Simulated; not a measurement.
# RbCu: from a guess to a relaxed structure, part 2 of 2

Aim: relax a trial structure of RbCu and see where it ends.

DFT PBE, scalar-relativistic, plane waves, PAW. The steps go on from the part before.

## (4) Second relaxation, mesh chosen anew

input.yaml

```yaml
crystal:
  lattice:
    - [4.8429422514, 3.2e-09, 0.0]
    - [-2.4214711285, 4.1941110172, 0.0]
    - [0.0, 0.0, 4.3984839051]
  atoms:
    - { symbol: Rb, position: [0.0, 0.0, 0.0] }
    - { symbol: Cu, position: [0.3333333333, 0.6666666667, 0.5] }
basis:
  ecutwfc: 420
kpoints:
  mp_grid: { grid: [6, 6, 6] }
hamiltonian:
  xc: pbe
scf:
  occupations: { method: gaussian, width: 0.02 }
output:
  forces: true
  stress: true
  eigenvalues: true
  write_density: true
  write_potential: true
  elf: true
  volumetric_format: npy
relax:
  adjacent_minimum: "off"
  f_tol: 0.01
  max_steps: 80
  cell: { stress_tol: 0.05 }
```

Run with:

```
dft run input.yaml --threads 1 --pin off --max-ram 2048MiB --backend cpu --events-out ev --progress --plain --runs-dir out
```

Output, cut to the lines that bear on the results:

```text
Warning: RAYON_NUM_THREADS=1 ignored (pool sized by the plan → 1); use --threads N
[...]
Pseudopotentials: kind: paw
Pseudopotential: Rb, paw, valence charge 9, recommended cutoff 420 eV (normal), Rb.paw
Pseudopotential: Cu, paw, valence charge 19, recommended cutoff 420 eV (normal), Cu.paw
Functional definition: PBE
[...]
Crystal: 2 atoms, lattice volume = 89.341 Å³
Basis set: ecut = 420 eV, 1737 PW (Γ), exchange–correlation on 72×72×60 points (8 copies of the dense FFT grid, shifted against one another)
Bands: 18, of which v1, the nominal top of the filled ones, is band 14 counted from 1 (13 counted from 0)
Symmetry: 12 space group operations
Space group: P-6m2 (ITA 187), of the structure as read, at distance tolerance 4.5e-5 Å
k-points: 28 of 216 (time reversal used)
[...]
--- Stress (GPa, compression-positive) ---
       -0.002664       0.000000       0.000000
        0.000000      -0.002664       0.000000
        0.000000       0.000000       0.017699
  P = ⅓ Tr σ = 0.0041 GPa (0.041 kbar)
--- Band table (eV; the first three rows and the last of 28) ---
  k-point 0: bands = ["-107.4729", "-64.8880", "-64.8737", "-64.8737", "-24.1753", "-8.2429", "-8.2429", "-8.1919", "0.6055", "2.1129", "2.2445", "2.2445", "2.2604", "2.2604", "7.0321", "7.0321", "7.1757", "8.5749"]
[...]
--- Relaxed structure (1 steps of the walk, 1 accepted, 1 SCFs on fresh bases) ---
  F+E_penalty+E_count = -9891.40860842 eV   max|allowed force component| = 6.476e-17 eV/Å   (the final SCF, on the basis selected at the relaxed cell)
  cell:  # Å, volume = 89.3413 Å³
    - [4.842942251415356, 3.2165805857975912e-9, 0.0]
    - [-2.4214711284933186, 4.194111017178412, 0.0]
    - [0.0, 0.0, 4.3984839051]
  atoms:
    - { symbol: Rb, position: [-3.0814879110195774e-33, -3.700743415524895e-17, 0.0] }
    - { symbol: Cu, position: [0.3333333333333334, 0.6666666666666667, 0.5000000000000001] }
```

It took 9.1 s on 1 thread of Arm Neoverse V2, shared host; peak memory 0.37 GiB.

Relaxation path:

| step | E - E(step 1) (eV/cell) | largest force component (eV/Å) | pressure (GPa) | volume (Å³) |
| --- | --- | --- | --- | --- |
| 1 | 0.0000 | 0.0000 | 0.00 | 89.34 |
| 2 | 0.0000 | 0.0000 | 0.00 | 89.34 |

Step 1 is the start. Step 2 repeats the geometry before it on a plane-wave basis chosen anew for that cell, so its energy need not be comparable with the rows above.

|  | before | after | change |
| --- | --- | --- | --- |
| a (Å) | 4.843 | 4.843 | 0.0 % |
| b (Å) | 4.843 | 4.843 | 0.0 % |
| c (Å) | 4.398 | 4.398 | 0.0 % |
| volume (Å³/atom) | 44.67 | 44.67 | 0.0 % |
| shortest distance (Å) | 3.557 | 3.557 | 0.0 % |
| space group (0.01 Å) | P-6m2 | P-6m2 | same |

The run keeps the 12 symmetry operations of the start, so it could not have lowered the symmetry.

Density in a lattice plane of the grid's cell (edges 4.84 and 4.40 Å, at 0.667 of the third edge), which holds Cu.

Ten even steps from '0' (0.01 e/Å³) to '9' (60.14 e/Å³):
```
000000000000000000000000
000000000000000000000000
000000000000000000000000
000000000000000000000000
000000000000000000000000
000000000000000000000000
000000011100000000000000
000000145410000000000000
000000279730000000000000
000000145410000000000000
000000011100000000000000
000000000000000000000000
000000000000000000000000
000000000000000000000000
000000000000000000000000
000000000000000000000000
000000000000000000000000
000000000000000000000000
```
Columns run along the first of these edges and rows up along the second, over one cell in 24 and 18 even steps from the bottom left corner. Atoms in the plane (fractional): Cu at (0.33, 0.50).

ELF in the same plane.

Ten even steps from ' ' (0.02) to '@' (0.90):
```
          ..............          ..::--==--::..
        ..::::::::::::::..          ..::::::..  
      ..::--------------::..            ....    
    ..::----::::::::::----::..                  
  ..::--::::::......::::::--::::                
::::--::::::::::::::::::::::--::::              
----::::::::::--==--::::::::::--::..          ..
----::::::::==**%%**==::::::::----::..      ..::
----::::::::++%%@@%%++::::::::----::..      ..::
----::::::::==**%%**==::::::::----::..      ..::
----::::::::::--==--::::::::::--::..          ..
::::--::::::::::::::::::::::--::::              
  ..::--::::::......::::::--::::                
    ..::----::::::::::----::..                  
      ..::--------------::..            ....    
        ..::::::::::::::..          ..::::::..  
          ..............          ..::--==--::..
                                  ..--======--..
```
Columns run along the first of these edges and rows up along the second, over one cell in 24 and 18 even steps from the bottom left corner. Atoms in the plane (fractional): Cu at (0.33, 0.50).

Both are smooth fields of the valence electrons: close to the nuclei they are not physical.

## (5) Variant: basis.precision f64, pseudopotentials.kind nc, eigensolver.kind davidson, ecutwfc left out

input.yaml

```yaml
crystal:
  lattice:
    - [4.8429422514, 3.2e-09, 0.0]
    - [-2.4214711285, 4.1941110172, 0.0]
    - [0.0, 0.0, 4.3984839051]
  atoms:
    - { symbol: Rb, position: [0.0, 0.0, 0.0] }
    - { symbol: Cu, position: [0.3333333333, 0.6666666667, 0.5] }
basis:
  precision: f64
kpoints:
  mp_grid: { grid: [6, 6, 6] }
hamiltonian:
  xc: pbe
  pseudopotentials: { kind: nc }
scf:
  occupations: { method: gaussian, width: 0.02 }
  eigensolver: { kind: davidson }
output:
  forces: true
  eigenvalues: true
  stress: true
```

Run with:

```
dft run input.yaml --threads 1 --pin off --max-ram 2048MiB --backend cpu --events-out ev --progress --plain --runs-dir out
```

Output, cut to the lines that bear on the results:

```text
Warning: RAYON_NUM_THREADS=1 ignored (pool sized by the plan → 1); use --threads N
[...]
Pseudopotentials: kind: nc
Pseudopotential: Rb, nc, valence charge 9, recommended cutoff 630 eV (normal), Rb.nc.paw
Pseudopotential: Cu, nc, valence charge 19, recommended cutoff 1251.723767 eV (normal), Cu.nc.paw
[... 1 set-up line as earlier in the session ...]
[...]
Crystal: 2 atoms, lattice volume = 89.341 Å³
Basis set: ecut = 1251.723767 eV, 8869 PW (Γ), exchange–correlation on 120×120×108 points (8 copies of the dense FFT grid, shifted against one another)
Bands: 18, of which v1, the nominal top of the filled ones, is band 14 counted from 1 (13 counted from 0)
[... 2 set-up lines as earlier in the session ...]
k-points: 28 of 216 (time reversal used)
[...]
SCF iter   1: F=—  HF=-5901.285462 eV  |F-HF|=—  |Δ(HF+E_count)|=         —  Δρ=2.99e-1  dr2=8.36e1  ethr=1.00e-1  ⟨swp⟩=7.0  Hψ=1800  notcnv=0
[...]
SCF iter  11: F=-5897.156898 eV  HF=-5897.156898 eV  |F-HF|=2.26e-9  |Δ(HF+E_count)|=   1.14e-8  Δρ=5.70e-6  dr2=7.28e-9  ethr=4.27e-10  ⟨swp⟩=3.1  Hψ=1160  notcnv=0  defer=1
[...]
SCF converged after 11 iterations
Free energy (F): -5897.156898 eV
[...]
E sigma→0 (E₀):  -5897.156898 eV
Fermi energy:    3.330377 eV
[...]
--- Forces (eV/Å), atoms counted from 1 ---
  atom   1  Rb     0.00000000     0.00000000     0.00000000
  atom   2  Cu     0.00000000     0.00000000     0.00000000
[...]
--- Stress (GPa, compression-positive) ---
        0.002217       0.000000       0.000000
       -0.000000       0.002217       0.000000
        0.000000       0.000000       0.024860
  P = ⅓ Tr σ = 0.0098 GPa (0.098 kbar)
--- Band table (eV; the first three rows and the last of 28) ---
  k-point 0: bands = ["-107.3738", "-64.7770", "-64.7635", "-64.7635", "-24.0601", "-8.1270", "-8.1270", "-8.0760", "0.7268", "2.2201", "2.3518", "2.3518", "2.3675", "2.3675", "7.1511", "7.1511", "7.2907"]
[...]
```

It took 31 s on 1 thread of Arm Neoverse V2, shared host; peak memory 0.47 GiB.

| run | ending | energy change | pressure (GPa) | gap (eV) | force (eV/Å) | cycles | time |
| --- | --- | --- | --- | --- | --- | --- | --- |
| step 4 | converged | - | 0.0 | 0.85 | 0.00 | - | 9.1 s |
| variant | converged | not comparable | 0.0 | 0.84 | 0.00 | 11 | 31 s |

A change of potentials puts the total energy on another scale; pressure, gap, moments and forces, where computed, barely move.

## (6) Results

The summary covers parts 1 to 2. Changes of volume or cell count from the first structure of part 1.

| quantity | value |
| --- | --- |
| symmetry at the end (tolerance 0.02 Å) | space group P-6m2 (No. 187) |
| conventional cell | a = 4.843 Å, b = 4.843 Å, c = 4.398 Å, α = 90.00°, β = 90.00°, γ = 120.00° |
| volume | 44.67 Å³/atom |
| energy over the elements | +0.56 eV/atom |
| gap on the mesh | 0.85 eV |

In words: The space group P-6m2 (No. 187) is kept, and the volume per atom shrinks by 11.1 % from the first guess. With a positive formation energy it can't be a ground state. No finished test with a distortion of lower symmetry is shown, so the end may be a saddle point.
